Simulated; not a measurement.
# One shape, several levels: C6H7N (3-methylpyridine)

We compute a comparison of 6 runs (HF/3-21G, B3LYP/6-31G*, PBE0/6-31G*, wB97M-V/6-31G*, MP2/6-31G*, CCSD/6-31G*) of C6H7N (3-methylpyridine). 

Program for the calculation: unnamed code.

49 further runs of the same task are left out: 49 set aside as unsound or not needed. Runs told in other sessions of the task aren't counted.

## Step 1: The molecule

C6H7N: 14 atoms, total charge 0, spin state singlet. As SMILES, `Cc1cccnc1`. One bond was lengthened or shortened from a relaxed shape.

Bond lengths: C1–C2 1.496 Å, C2–C3 1.390 Å, C3–C4 1.383 Å, C4–C5 1.387 Å, C5–N6 1.327 Å, C2–C7 1.391 Å, N6–C7 1.328 Å, C1–H8 1.093 Å, C1–H9 1.093 Å, C1–H10 1.091 Å, C3–H11 1.086 Å, C4–H12 1.084 Å, C5–H13 1.250 Å, C7–H14 1.088 Å. Some angles: C1–C2–C3 121.9°, C1–C2–C7 121.4°, C3–C2–C7 116.7°, C2–C3–C4 119.5°, C3–C4–C5 118.5°, C4–C5–N6 123.1°, C5–N6–C7 117.5°, C2–C7–N6 124.6°, C2–C1–H8 111.2°, C2–C1–H9 111.2°.

## Step 2: A single-point energy at HF/3-21G (run 1)

molecule.yaml

```yaml
crystal:
  periodic: [false, false, false]
  atoms:
    - {symbol: C, position_ang: [0.545497, -1.635640, 1.431899]}
    - {symbol: C, position_ang: [0.245107, -0.528260, 0.472459]}
    - {symbol: C, position_ang: [-1.050433, -0.252310, 0.049659]}
    - {symbol: C, position_ang: [-1.271143, 0.784220, -0.838581]}
    - {symbol: C, position_ang: [-0.182043, 1.520650, -1.282031]}
    - {symbol: N, position_ang: [1.063107, 1.277730, -0.894341]}
    - {symbol: C, position_ang: [1.255597, 0.278610, -0.041281]}
    - {symbol: H, position_ang: [0.222867, -2.601830, 1.034829]}
    - {symbol: H, position_ang: [0.027907, -1.486430, 2.383289]}
    - {symbol: H, position_ang: [1.615017, -1.698180, 1.638479]}
    - {symbol: H, position_ang: [-1.880783, -0.848260, 0.415999]}
    - {symbol: H, position_ang: [-2.270053, 1.021660, -1.184881]}
    - {symbol: H, position_ang: [-0.339560, 2.465350, -2.084670]}
    - {symbol: H, position_ang: [2.286017, 0.100700, 0.260269]}
basis:
  gaussian: {orbitals: 3-21G.json}
hamiltonian: {xc: hf}
accuracy: high
output: {orbitals: {seedname: orbitals}}
```

The basis set 3-21G is read from a file made from the Basis Set Exchange's data (not shown).

Launch:

```bash
$ dft run molecule.yaml --threads 1 --pin off --max-ram 3480MiB --events-out events.jsonl --progress --plain --runs-dir runs
```

The program printed:

```text
Warning: RAYON_NUM_THREADS=1 ignored (pool sized by the plan → 1); use --threads N
Functional definition: HF
  name "HF"
  exchange = exact_x
  correlation = 0
1951 factors; integrals over basis functions are off by at most 9.8e-9 eV
mean field evaluation 1: about -7728.1111 eV, gradient 2.8e1 eV
mean field evaluation 2: about -7728.7606 eV, gradient 2.8e1 eV
mean field evaluation 4: about -7731.1457 eV, gradient 4.2e0 eV
mean field evaluation 8: about -7731.1947 eV, gradient 1.5e-1 eV
mean field evaluation 16: about -7731.1949 eV, gradient 1.3e-8 eV
mean field -7731.19489482 eV, -284.1161719925 hartree, gradient 1.3e-8 eV, S^2 0.000000; 0 other end points of the search recorded, 0 dependent functions left out
reference -7731.19489482 eV, -284.1161719925 hartree; 25, 25 occupied and 52, 52 virtual orbitals, 1951 factors
Total energy: -7731.19489482 eV, -284.1161719925 hartree
```

Run time: 2.5 s. Hardware: 1 thread of Intel Xeon Platinum 8259CL at 2.50GHz (Skylake/Cascade Lake), shared host; peak memory 0.24 GiB.

## Step 3: A single-point energy at B3LYP/6-31G(d) (spherical functions) (run 2)

in.yaml

```yaml
crystal:
  periodic: [false, false, false]
  atoms:
    - {symbol: C, position_ang: [0.545497, -1.635640, 1.431899]}
    - {symbol: C, position_ang: [0.245107, -0.528260, 0.472459]}
    - {symbol: C, position_ang: [-1.050433, -0.252310, 0.049659]}
    - {symbol: C, position_ang: [-1.271143, 0.784220, -0.838581]}
    - {symbol: C, position_ang: [-0.182043, 1.520650, -1.282031]}
    - {symbol: "N", position_ang: [1.063107, 1.277730, -0.894341]}
    - {symbol: C, position_ang: [1.255597, 0.278610, -0.041281]}
    - {symbol: H, position_ang: [0.222867, -2.601830, 1.034829]}
    - {symbol: H, position_ang: [0.027907, -1.486430, 2.383289]}
    - {symbol: H, position_ang: [1.615017, -1.698180, 1.638479]}
    - {symbol: H, position_ang: [-1.880783, -0.848260, 0.415999]}
    - {symbol: H, position_ang: [-2.270053, 1.021660, -1.184881]}
    - {symbol: H, position_ang: [-0.339560, 2.465350, -2.084670]}
    - {symbol: H, position_ang: [2.286017, 0.100700, 0.260269]}
basis:
  gaussian: {orbitals: 6-31G_st_-spherical.json}
accuracy: high
output: {orbitals: {seedname: orbitals}}
hamiltonian: {xc: {name: B3LYP}}
```

The basis set 6-31G* is read from a file made from the Basis Set Exchange's data (not shown).

Launch:

```bash
$ dft run in.yaml --threads 1 --pin off --max-ram 3480MiB --events-out events.jsonl --progress --plain --runs-dir runs
```

The program printed:

```text
Warning: RAYON_NUM_THREADS=1 ignored (pool sized by the plan → 1); use --threads N
Functional definition: B3LYP
  name "B3LYP"
  parameter a0 = 0.2
  parameter ax = 0.72
  parameter ac = 0.81
  exchange = (1 - a0 - ax)*slater_x + ax*b88_x + a0*exact_x
  correlation = (1 - ac)*vwn_rpa_c + ac*lyp_c
2824 factors; integrals over basis functions are off by at most 4.8e-9 eV
mean field evaluation 1: about -7817.7402 eV, gradient 5.4e1 eV
mean field evaluation 2: about -7816.1150 eV, gradient 6.1e1 eV
mean field evaluation 4: about -7825.2277 eV, gradient 4.3e0 eV
mean field evaluation 8: about -7825.5829 eV, gradient 4.6e-1 eV
mean field evaluation 16: about -7825.5835 eV, gradient 2.0e-4 eV
mean field -7825.58348723 eV, -287.5848887846 hartree, gradient 6.8e-8 eV, S^2 0.000000; 0 other end points of the search recorded, 0 dependent functions left out
reference -7825.58352657 eV, -287.5848902304 hartree; 25, 25 occupied and 87, 87 virtual orbitals, 2824 factors
Total energy: -7825.58352657 eV, -287.5848902304 hartree
```

Run time: 16 s. Hardware: 1 thread of Intel Xeon Platinum 8259CL at 2.50GHz (Skylake/Cascade Lake), shared host; peak memory 0.5 GiB.

Run 3 isn't shown in full; the table further down has it.

## Step 4: The energy at wB97M-V/6-31G(d) (spherical functions) (run 4)

run.yaml

```yaml
crystal:
  periodic: [false, false, false]
  atoms:
    - {symbol: C, position_ang: [0.545497, -1.635640, 1.431899]}
    - {symbol: C, position_ang: [0.245107, -0.528260, 0.472459]}
    - {symbol: C, position_ang: [-1.050433, -0.252310, 0.049659]}
    - {symbol: C, position_ang: [-1.271143, 0.784220, -0.838581]}
    - {symbol: C, position_ang: [-0.182043, 1.520650, -1.282031]}
    - {symbol: "N", position_ang: [1.063107, 1.277730, -0.894341]}
    - {symbol: C, position_ang: [1.255597, 0.278610, -0.041281]}
    - {symbol: H, position_ang: [0.222867, -2.601830, 1.034829]}
    - {symbol: H, position_ang: [0.027907, -1.486430, 2.383289]}
    - {symbol: H, position_ang: [1.615017, -1.698180, 1.638479]}
    - {symbol: H, position_ang: [-1.880783, -0.848260, 0.415999]}
    - {symbol: H, position_ang: [-2.270053, 1.021660, -1.184881]}
    - {symbol: H, position_ang: [-0.339560, 2.465350, -2.084670]}
    - {symbol: H, position_ang: [2.286017, 0.100700, 0.260269]}
basis:
  gaussian: {orbitals: 6-31G_st_-spherical.json}
hamiltonian: {xc: {name: wB97M-V}}
accuracy: high
output: {orbitals: {seedname: orbitals}}
```

The basis set 6-31G* is read from a file made from the Basis Set Exchange's data (not shown).

Launch:

```bash
$ dft run run.yaml --threads 1 --pin off --max-ram 3480MiB --events-out events.jsonl --progress --plain --runs-dir runs
```

The program printed, cut to the lines that bear on the results:

```text
Warning: RAYON_NUM_THREADS=1 ignored (pool sized by the plan → 1); use --threads N
Functional definition: wB97M-V
  name "wB97M-V"
[...]
  gx(w, u) = 1 - cx + cx01*u + cx10*w
  gss(w, u) = css00 + css04*u^4 + css10*w + css20*w^2 + css43*w^4*u^3
  gos(w, u) = cos00 + cos10*w + (cos20 + cos21*u)*w^2 + (cos60 + cos61*u)*w^6
[...]
      + integral(e_c_pw_mod_opposite_spin*gos(b97_w_opposite, b97_u_opposite)) + vv10(b, c)
2824 factors; integrals over basis functions are off by at most 4.8e-9 eV
428 factors; integrals over basis functions are off by at most 1.8e-9 eV
[...]
mean field -7822.18997251 eV, -287.4601794190 hartree, gradient 3.9e-8 eV, S^2 0.000000; 0 other end points of the search recorded, 0 dependent functions left out
reference -7822.18997616 eV, -287.4601795531 hartree; 25, 25 occupied and 87, 87 virtual orbitals, 2824 factors
Total energy: -7822.18997616 eV, -287.4601795531 hartree
```

Wall time 2 min (1 thread of Intel Xeon Platinum 8259CL at 2.50GHz (Skylake/Cascade Lake), shared host); peak memory 0.88 GiB.

Run 5 isn't shown in full; the table further down has it.

## Step 5: The energy at CCSD/6-31G(d) (spherical functions) (run 6)

job.yaml

```yaml
crystal:
  periodic: [false, false, false]
  atoms:
    - {symbol: C, position_ang: [0.545497, -1.635640, 1.431899]}
    - {symbol: C, position_ang: [0.245107, -0.528260, 0.472459]}
    - {symbol: C, position_ang: [-1.050433, -0.252310, 0.049659]}
    - {symbol: C, position_ang: [-1.271143, 0.784220, -0.838581]}
    - {symbol: C, position_ang: [-0.182043, 1.520650, -1.282031]}
    - {symbol: N, position_ang: [1.063107, 1.277730, -0.894341]}
    - {symbol: C, position_ang: [1.255597, 0.278610, -0.041281]}
    - {symbol: H, position_ang: [0.222867, -2.601830, 1.034829]}
    - {symbol: H, position_ang: [0.027907, -1.486430, 2.383289]}
    - {symbol: H, position_ang: [1.615017, -1.698180, 1.638479]}
    - {symbol: H, position_ang: [-1.880783, -0.848260, 0.415999]}
    - {symbol: H, position_ang: [-2.270053, 1.021660, -1.184881]}
    - {symbol: H, position_ang: [-0.339560, 2.465350, -2.084670]}
    - {symbol: H, position_ang: [2.286017, 0.100700, 0.260269]}
basis:
  gaussian:
    orbitals: 6-31G_st_-spherical.json
correlation:
  method: ccsd
  frozen_orbitals: {C: 1, H: 0, "N": 1}
accuracy: high
scf:
  omitted_lower_state_checks: [cluster_reference, increment]
```

The basis set 6-31G* is read from a file made from the Basis Set Exchange's data (not shown).

Launch:

```bash
$ dft run job.yaml --threads 1 --pin off --max-ram 3480MiB --events-out events.jsonl --progress --plain --runs-dir runs
```

The program printed:

```text
Warning: RAYON_NUM_THREADS=1 ignored (pool sized by the plan → 1); use --threads N
[... 11 lines left out ...]
7 core orbitals not correlated: weight in the atoms' cores, before any rotation towards them, 1.000 or more for the frozen orbitals, at most 0.000 for the correlated occupied ones
[... 23 lines left out ...]
Total energy: -7800.74782189 eV, -286.6721949179 hartree
Checks for a lower state left out: cluster_reference, increment
```

It took 42 s on 1 thread of Intel Xeon Platinum 8259CL at 2.50GHz (Skylake/Cascade Lake), shared host; peak memory 1.2 GiB.

## Step 6: All runs side by side

```csv
run,level,frozen core orbitals,energy (Eh),HOMO energy (eV),LUMO energy (eV),HOMO–LUMO gap (eV),wall time
1,HF/3-21G,–,-284.116172,-9.35,3.48,12.84,2.5 s
2,B3LYP/6-31G* (spherical functions),–,-287.584890,-6.75,-0.54,6.21,16 s
3,PBE0/6-31G* (spherical functions),–,-287.242258,-7.06,-0.40,6.66,17 s
4,wB97M-V/6-31G* (spherical functions),–,-287.460180,-9.20,1.79,10.98,2 min
5,MP2/6-31G* (spherical functions),7,-286.629300,–,–,–,10 s
6,CCSD/6-31G* (spherical functions),7,-286.672195,–,–,–,42 s
```

## Step 7: Summary of results

| quantity | value |
| --- | --- |
| run 6: total energy | -286.67219 Eh |
| run 6: correlation energy (7 core orbitals frozen) | -956.4 mEh |
| run 6: T1 diagnostic | 0.011 |

In words: Over runs 1, 2, 3, 4 the HOMO–LUMO gap runs from 6.21 eV (B3LYP/6-31G*) to 12.84 eV (HF/3-21G). The two ends differ in method and basis. Totals of different functionals can't be ranked against each other. In runs 5, 6 the log says that unrestricted orbitals would lower the reference, so the values rest on an unstable closed-shell determinant (other closed-shell runs at this shape may share the fault). All runs together took 3.5 min, the longest 2 min.
